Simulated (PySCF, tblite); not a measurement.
# C₅H₈Ge: geometry, infrared bands and NMR shifts

Aim: predict the infrared bands and NMR shifts of C₅H₈Ge (`C#CC/C=[CH]\[GeH3]`).

Computed with tblite 0.8.0 and PySCF 2.14.0, with density-fitted response routines of our own, on a single molecule in the gas phase. Atoms count from 0, in the outputs and in this text.

## (1) The starting structure

14 atoms, charge 0, multiplicity 1; geometry from: force field or distance geometry start.

Bonds of the start (Å): C0–C1 1.20, C1–C2 1.47, C2–C3 1.50, C3–C4 1.35, C4–Ge5 1.94, C0–H6 1.06, C2–H7 1.11, C2–H8 1.11, C3–H9 1.10, C4–H10 1.08, Ge5–H11 1.55, Ge5–H12 1.56, Ge5–H13 1.55.

## (2) Geometry optimisation with GFN2-xTB

The job: settings as JSON, then the geometry in Å.

```
{"job": {"kind": "relax", "xc": "GFN2-xTB", "basis": "xTB"}, "charge": 0, "multiplicity": 1}
C      1.931700     1.847500    -0.139700
C      1.546900     0.737500    -0.407600
C      1.109100    -0.629800    -0.710900
C      0.424900    -1.243500     0.468300
C     -0.806200    -0.925100     0.911300
Ge    -1.926200     0.407300     0.055700
H      2.248900     2.834400     0.085200
H      0.421700    -0.601700    -1.583800
H      1.993100    -1.236500    -0.986800
H      0.954100    -2.038200     1.009100
H     -1.217500    -1.442300     1.764000
H     -2.169800     0.013300    -1.419500
H     -3.284700     0.483400     0.810900
H     -1.226800     1.793200     0.121600
```

The run is started by

```sh
> OMP_NUM_THREADS=1 python probes_run.py task.json out
```

This one command runs all jobs of the session in turn.

**Question.** This job is followed by: GFN2-xTB harmonic vibrations, gas phase; GIAO PBE0/pcSseg-1 NMR shielding, non-relativistic, gas phase. What will the session give for the following? strongest single infrared mode (GFN2-xTB); zero-point energy (GFN2-xTB); 13C shifts against TMS (PBE0/pcSseg-1); 1H shifts against TMS (PBE0/pcSseg-1, means over atoms taken as alike); 73Ge shifts against GeMe4 (PBE0/pcSseg-1); surface potential, least and greatest.

The runs gave:

| quantity | value |
| --- | --- |
| strongest single infrared mode (GFN2-xTB) | 2053 cm⁻¹, 467 km/mol |
| zero-point energy (GFN2-xTB) | 62.5 kcal/mol |
| 13C shifts against TMS (PBE0/pcSseg-1) | 154.2, 126.5, 84.6, 77.6, 28.8 ppm |
| 1H shifts against TMS (PBE0/pcSseg-1, means over atoms taken as alike) | 6.81, 5.97, 3.80, 3.11, 1.54 ppm |
| 73Ge shifts against GeMe4 (PBE0/pcSseg-1) | -276 ppm |
| surface potential, least and greatest | -0.84 V and 1.32 V |

In words: The optimisation took 98 steps and gained 0.172 eV; among the close pairs (by a distance rule), Ge5–H12 changed most, from 1.556 to 1.493 Å. All 36 modes are real, so the xTB geometry is a minimum. The strongest single mode, at 2053 cm⁻¹, moves mainly H13 and H11. GFN2-xTB is a fitted tight-binding method: band positions and strengths are rough. Its intensities can rank the bands wrongly. At PBE0/pcSseg-1: The largest span, 293 ppm, is at C1, where the paramagnetic term is -162 ppm. At PBE0/pcSseg-1, counted by nearest atom on the grid, the HOMO lies on C3, C4 about 24 % each; C0, C1 about 16 % each, the LUMO on C3, C4 about 28 % each; H9, H10 about 7 % each. Spin-orbit coupling is left out, which matters for shieldings and couplings at and beside the heavy atoms.

Wall time with 14 atoms in the input: PBE0/pcSseg-1 NMR shielding in PySCF, 47 s, on one thread of Arm Neoverse N1. Time covers all that its run computed. The hosts were shared, so the times are rough.
